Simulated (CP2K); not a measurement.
# C3H2F4 (2,3,3,3-tetrafluoropropene) at BLYP-D3(BJ)/DZVP-MOLOPT-SR-GTH (core potential)

What is the vertical singlet–triplet gap of C3H2F4 (2,3,3,3-tetrafluoropropene) at BLYP-D3(BJ)/DZVP-MOLOPT-SR-GTH (core potential)? 

The calculation is run with CP2K 2026.2.

2 further runs of the same task are left out: 1 that didn't finish, 1 set aside as unsound or not needed. Runs told in other sessions of the task aren't counted.

## (1) The system as given

The species is C3H2F4 (9 atoms), meant as a singlet with charge 0. SMILES: `C=C(F)C(F)(F)F`. The coordinates come from a PBE0-D4/def2-TZVP relaxation.

Bond lengths: C1–C2 1.315 Å, C2–F3 1.331 Å, C2–C4 1.505 Å, C4–F5 1.335 Å, C4–F6 1.332 Å, C4–F7 1.335 Å, C1–H8 1.082 Å, C1–H9 1.079 Å. Some angles: C1–C2–F3 123.0°, C1–C2–C4 125.9°, F3–C2–C4 111.1°, C2–C4–F5 110.9°, C2–C4–F6 111.2°, C2–C4–F7 110.9°, F5–C4–F6 108.1°, F5–C4–F7 107.4°, F6–C4–F7 108.1°, C2–C1–H8 120.5°.

## (2) The energy at BLYP-D3(BJ)/DZVP-MOLOPT-SR-GTH (core potential)

Contents of molecule.xyz:

```xyz
9

C      0.141300    -0.942200     1.073600
C     -0.034700    -0.525700    -0.161700
F     -0.225800    -1.353100    -1.186000
C     -0.050500     0.909300    -0.615200
F     -1.218900     1.216800    -1.184200
F      0.143300     1.739700     0.407600
F      0.905600     1.134000    -1.519800
H      0.136100    -1.999400     1.302000
H      0.292200    -0.225700     1.866800
```

Contents of molecule.inp:

```
&GLOBAL
  PROJECT_NAME molecule
  RUN_TYPE ENERGY
  PRINT_LEVEL MEDIUM
&END

&FORCE_EVAL
  METHOD QUICKSTEP
  &DFT
    BASIS_SET_FILE_NAME BASIS_MOLOPT
    POTENTIAL_FILE_NAME GTH_POTENTIALS
    CHARGE 0
    MULTIPLICITY 1
    &QS
      METHOD GPW
      EPS_DEFAULT 1.0E-10
    &END
    &MGRID
      CUTOFF 400
      REL_CUTOFF 50
      NGRIDS 4
    &END
    &POISSON
      PERIODIC NONE
      POISSON_SOLVER MULTIPOLE
    &END
    &SCF
      SCF_GUESS ATOMIC
      EPS_SCF 1.0E-06
      MAX_SCF 40
      &OT ON
        MINIMIZER DIIS
        PRECONDITIONER FULL_SINGLE_INVERSE
      &END
      &OUTER_SCF
        EPS_SCF 1.0E-06
        MAX_SCF 5
      &END
    &END
    &XC
      &XC_FUNCTIONAL BLYP
      &END
      &VDW_POTENTIAL
        POTENTIAL_TYPE PAIR_POTENTIAL
        &PAIR_POTENTIAL
          TYPE DFTD3(BJ)
          PARAMETER_FILE_NAME dftd3.dat
          REFERENCE_FUNCTIONAL BLYP
          R_CUTOFF 15
        &END
      &END
    &END
    &PRINT
      &MOMENTS
        PERIODIC F
        REFERENCE COM
        MAX_MOMENT 1
      &END
      &MO_CUBES
        NLUMO 5
        NHOMO -1
        WRITE_CUBE F
      &END
      &HIRSHFELD OFF
      &END
    &END
  &END
  &SUBSYS
    &CELL
      ABC [angstrom] 9.1 10.7 10.4
      PERIODIC NONE
    &END
    &TOPOLOGY
      COORD_FILE_NAME molecule.xyz
      COORD_FILE_FORMAT XYZ
      &CENTER_COORDINATES
      &END
    &END
    &KIND C
      BASIS_SET DZVP-MOLOPT-SR-GTH-q4
      POTENTIAL GTH-BLYP-q4
    &END
    &KIND F
      BASIS_SET DZVP-MOLOPT-SR-GTH-q7
      POTENTIAL GTH-BLYP-q7
    &END
    &KIND H
      BASIS_SET DZVP-MOLOPT-SR-GTH-q1
      POTENTIAL GTH-BLYP-q1
    &END
  &END
&END
```

Launch:

```sh
$ OMP_NUM_THREADS=1 cp2k.psmp -i molecule.inp > molecule.out 2>&1
```

The program printed:

```text
CP2K| version string:                                       CP2K version 2026.2
 CP2K| Input file name                                              molecule.inp

 GLOBAL| Basis set file name                                        BASIS_MOLOPT
 GLOBAL| Potential file name                                      GTH_POTENTIALS
 GLOBAL| Coordinate file name                                       molecule.xyz
 GLOBAL| Method name                                                        CP2K
 GLOBAL| Project name                                                   molecule
 GLOBAL| Run type                                                         ENERGY
 GLOBAL| FFT library                                                       FFTW3
 GLOBAL| Diagonalization library                                       ScaLAPACK
 GLOBAL| Global print level                                               MEDIUM
 GLOBAL| Total number of message passing processes                             1
 GLOBAL| Number of threads for this process                                    1
 GLOBAL| CPU model name                                                  UNKNOWN

 CELL| Volume [angstrom^3]:                                          1012.648000
 CELL| Vector a [angstrom]:       9.100     0.000     0.000   |a| =     9.100000
 CELL| Vector b [angstrom]:       0.000    10.700     0.000   |b| =    10.700000
 CELL| Vector c [angstrom]:       0.000     0.000    10.400   |c| =    10.400000
 CELL| Angle (b,c), alpha [degree]:                                    90.000000
 CELL| Angle (a,c), beta  [degree]:                                    90.000000
 CELL| Angle (a,b), gamma [degree]:                                    90.000000
 CELL| Numerically orthorhombic:                                             YES
 CELL| Periodicity                                                          NONE

 GENERATE|  Preliminary Number of Bonds generated:                             0
 GENERATE|  Achieved consistency in connectivity generation.

 PW_GRID| Information for grid number                                          1
 PW_GRID| Cutoff [a.u.]                                                     27.8
 PW_GRID| spherical cutoff:                                                   NO
 PW_GRID|   Bounds   1              0      49                Points:          50
 PW_GRID|   Bounds   2              0      49                Points:          50
 PW_GRID|   Bounds   3              0      49                Points:          50
 PW_GRID| Volume element (a.u.^3)  0.5467E-01     Volume (a.u.^3)      6833.6875
 PW_GRID| Grid span                                                    HALFSPACE

 DFT| Spin restricted Kohn-Sham (RKS) calculation                            RKS
 DFT| Multiplicity                                                             1
 DFT| Number of spin states                                                    1
 DFT| Charge                                                                   0
 DFT| Self-interaction correction (SIC)                                       NO
 DFT| Cutoffs: density                                              1.000000E-10
 DFT|          gradient                                             1.000000E-10
 DFT|          tau                                                  1.000000E-10
 DFT|          cutoff_smoothing_range                               0.000000E+00
 DFT| XC density smoothing                                                  NONE
 DFT| XC derivatives                                                          PW

 FUNCTIONAL| BECKE88:
 FUNCTIONAL| LYP:

 vdW POTENTIAL|                                                   Pair Potential
 vdW POTENTIAL|          DFT-D3 (Version 3.1)
 vdW POTENTIAL|          Potential Form: S. Grimme et al, JCP 132: 154104 (2010)
 vdW POTENTIAL|          BJ Damping: S. Grimme et al, JCC 32: 1456 (2011)
 vdW POTENTIAL|          Cutoff Radius [Bohr]:                             28.35
 vdW POTENTIAL|          s6 Scaling Factor:                               1.0000
 vdW POTENTIAL|          a1 Damping Factor:                               0.4298
 vdW POTENTIAL|          s8 Scaling Factor:                               2.6996
 vdW POTENTIAL|          a2 Damping Factor:                               4.2359
 vdW POTENTIAL|          Cutoff for CN calculation:                   0.1000E-05

 QS| Method:                                                                 GPW
 QS| Density plane wave grid type                        NON-SPHERICAL FULLSPACE
 QS| Number of grid levels:                                                    4
 QS| Density cutoff [a.u.]:                                                200.0
 QS| Multi grid cutoff [a.u.]: 1) grid level                               200.0
 QS|                           2) grid level                                66.7
 QS|                           3) grid level                                22.2
 QS|                           4) grid level                                 7.4
 QS| Grid level progression factor:                                          3.0
 QS| Relative density cutoff [a.u.]:                                        25.0
 QS| Interaction thresholds: eps_pgf_orb:                                1.0E-05
 QS|                         eps_filter_matrix:                          0.0E+00
 QS|                         eps_core_charge:                            1.0E-12
 QS|                         eps_rho_gspace:                             1.0E-10
 QS|                         eps_rho_rspace:                             1.0E-10
 QS|                         eps_gvg_rspace:                             1.0E-05
[... 174 lines left out ...]
 Energy components [Hartree]           Total Energy ::           -5.248071285029
[... 1 line left out ...]
                                     Kinetic Energy ::            3.532774211056
[... 2 lines left out ...]
                                        Core Energy ::           -8.436642066311
[... 1 line left out ...]
                                     Coulomb Energy ::            4.640995167705
[... 1 line left out ...]
                       Local Pseudopotential Energy ::          -12.844495678318
[... 22 lines left out ...]
                  Iteration          Convergence                     Energy [au]
[... 8 lines left out ...]
                                        Band Energy ::           -4.140941936670
[... 1 line left out ...]
                                   Potential Energy ::          -42.723960918401
[... 2 lines left out ...]
                                          XC Energy ::           -4.365735468873
[... 1 line left out ...]
                       Total Pseudopotential Energy ::          -59.560403351824
[... 1 line left out ...]
                    Nonlocal Pseudopotential Energy ::            1.697602946936
[... 26 lines left out ...]
 Energy components [Hartree]           Total Energy ::           -0.375350001957
[... 1 line left out ...]
                                     Kinetic Energy ::            0.771428021522
[... 2 lines left out ...]
                                        Core Energy ::           -0.456179877518
[... 1 line left out ...]
                                     Coulomb Energy ::            0.395048807528
[... 1 line left out ...]
                       Local Pseudopotential Energy ::           -1.238644281395
[... 33 lines left out ...]
  Step     Update method      Time    Convergence         Total energy    Change
[... 3 lines left out ...]
  Decoupling Energy:                                               0.0001876490
[... 3 lines left out ...]
  Decoupling Energy:                                               0.0002312326
[... 3 lines left out ...]
  Decoupling Energy:                                               0.0001622506
[... 3 lines left out ...]
  Decoupling Energy:                                               0.0001439530
[... 3 lines left out ...]
  Decoupling Energy:                                               0.0001632811
[... 3 lines left out ...]
  Decoupling Energy:                                               0.0001573199
[... 3 lines left out ...]
  Decoupling Energy:                                               0.0001515525
[... 3 lines left out ...]
  Decoupling Energy:                                               0.0001490019
[... 3 lines left out ...]
  Decoupling Energy:                                               0.0001475802
[... 3 lines left out ...]
  Decoupling Energy:                                               0.0001466160
[... 1 line left out ...]
  Decoupling Energy:                                               0.0001464490
    21 OT DIIS     0.80E-01    0.9     0.00005133      -115.1307956979 -1.04E-06
  Decoupling Energy:                                               0.0001462019
    22 OT DIIS     0.80E-01    1.0     0.00003513      -115.1307967316 -1.03E-06
  Decoupling Energy:                                               0.0001461356
    23 OT DIIS     0.80E-01    1.0     0.00002598      -115.1307971502 -4.19E-07
  Decoupling Energy:                                               0.0001461154
    24 OT DIIS     0.80E-01    1.0     0.00002132      -115.1307972983 -1.48E-07
  Decoupling Energy:                                               0.0001461320
    25 OT DIIS     0.80E-01    1.0     0.00001398      -115.1307974235 -1.25E-07
  Decoupling Energy:                                               0.0001461537
    26 OT DIIS     0.80E-01    0.9     0.00001024      -115.1307974834 -5.99E-08
  Decoupling Energy:                                               0.0001461603
    27 OT DIIS     0.80E-01    1.0     0.00000787      -115.1307975115 -2.81E-08
  Decoupling Energy:                                               0.0001462023
    28 OT DIIS     0.80E-01    1.0     0.00000448      -115.1307975464 -3.50E-08
  Decoupling Energy:                                               0.0001462186
    29 OT DIIS     0.80E-01    0.9     0.00000271      -115.1307975564 -9.94E-09
  Decoupling Energy:                                               0.0001462351
    30 OT DIIS     0.80E-01    1.0     0.00000137      -115.1307975598 -3.42E-09
  Decoupling Energy:                                               0.0001462394
    31 OT DIIS     0.80E-01    0.9     0.00000097      -115.1307975604 -6.47E-10

  *** SCF run converged in    31 steps ***

  Electronic density on regular grids:        -41.9999998441        0.0000001559
  Core density on regular grids:               41.9999999985       -0.0000000015
  Total charge density on r-space grids:        0.0000001544
  Total charge density g-space grids:           0.0000001544

  Overlap energy of the core charge distribution:               0.00000210262578
  Self energy of the core charge distribution:               -301.43425454677100
  Core Hamiltonian energy:                                     86.42511224488703
  Hartree energy:                                             124.39660276048269
  Exchange-correlation energy:                                -24.50634882432421
  Dispersion energy:                                           -0.01191129733889

  Total energy:                                              -115.13079756043858

  outer SCF iter =    1 RMS gradient =   0.97E-06 energy =       -115.1307975604
  outer SCF loop converged in   1 iterations or   31 steps

 !-----------------------------------------------------------------------------!
                     Mulliken Population Analysis

 #  Atom  Element  Kind  Atomic population                           Net charge
       1     C        1          4.061680                             -0.061680
       2     C        1          3.814580                              0.185420
       3     F        2          7.144811                             -0.144811
[... 5 lines of this table left out ...]
       9     H        3          0.944250                              0.055750
 # Total charge                             42.000000                 -0.000000

 !-----------------------------------------------------------------------------!

 ELECTRIC/MAGNETIC MOMENTS
  Reference Point [Bohr]              8.78799521     11.06884674      8.51437925
  Charges
    Electronic=    -42.00000000    Core=    42.00000000    Total=    -0.00000000
  Dipoles are based on the traditional operator.
  Dipole moment [Debye]
    X=  0.2422953E+00 Y= -0.1004290E+01 Z=  0.1812342E+01  Total=      2.0861179

  Eigenvalues of the occupied subspace spin            1
 ---------------------------------------------
      -1.22903700     -1.15849822     -1.14139122     -1.13777722
      -0.74336775     -0.65826525     -0.58530647     -0.54803092
      -0.54370528     -0.52895206     -0.45713814     -0.43761376
      -0.42198208     -0.41650970     -0.41310622     -0.39373760
      -0.37991381     -0.36946850     -0.35918419     -0.33420426
      -0.25817984
 Fermi Energy [eV] :   -7.025431

  Using OT eigensolver for additional unoccupied orbitals spin            1
  Lowest Eigenvalues of the unoccupied subspace spin            1
 -----------------------------------------------------
 OT| Eigensolver reached convergence in 123 iterations
      -0.05455956      0.04800412      0.13468204      0.14516204
       0.15767014

 HOMO - LUMO gap [eV] :    5.540790

 ENERGY| Total FORCE_EVAL ( QS ) energy [hartree]           -115.130797560438580

 MEMORY| Estimated peak process memory [MiB]                                 868

 -------------------------------------------------------------------------------
 ----                             MULTIGRID INFO                            ----
 -------------------------------------------------------------------------------
 count for grid        1:          10647          cutoff [a.u.]          200.00
 count for grid        2:           4536          cutoff [a.u.]           66.67
 count for grid        3:           2439          cutoff [a.u.]           22.22
 count for grid        4:            463          cutoff [a.u.]            7.41
 total gridlevel count  :          18085

 -------------------------------------------------------------------------------
 -                                                                             -
 -                                T I M I N G                                  -
 -                                                                             -
 -------------------------------------------------------------------------------
 SUBROUTINE                       CALLS  ASD         SELF TIME        TOTAL TIME
                                MAXIMUM       AVERAGE  MAXIMUM  AVERAGE  MAXIMUM
 CP2K                                 1  1.0    0.139    0.139   30.953   30.953
 qs_energies                          1  2.0    0.000    0.000   30.372   30.372
 scf_env_do_scf                       1  3.0    0.000    0.000   29.583   29.583
 scf_env_do_scf_inner_loop           31  4.0    0.002    0.002   28.654   28.654
 qs_ks_update_qs_env                 32  5.0    0.000    0.000   24.252   24.252
 rebuild_ks_matrix                   31  6.0    0.000    0.000   24.250   24.250
 qs_ks_build_kohn_sham_matrix        31  7.0    0.004    0.004   24.250   24.250
 fft_wrap_pw1pw2                    533 10.3    0.009    0.009   19.893   19.893
 fft_wrap_pw1pw2_200                344 11.8    0.143    0.143   19.257   19.257
 qs_vxc_create                       31  8.0    0.001    0.001   17.147   17.147
 xc_vxc_pw_create                    31  9.0    0.318    0.318   17.146   17.146
 xc_pw_derive                       186 11.0    0.002    0.002   11.878   11.878
 fft3d_s                            534 12.3   11.493   11.493   11.499   11.499
 xc_pw_divergence                    31 10.0    0.001    0.001    8.903    8.903
 xc_rho_set_and_dset_create          31 10.0    0.919    0.919    7.792    7.792
 -------------------------------------------------------------------------------

 -------------------------------------------------------------------------------
```

Run time: 31 s. Hardware: 1 thread of Arm Neoverse V2, shared host; peak memory 0.85 GiB.

(Part 1 of 2 ends here.)
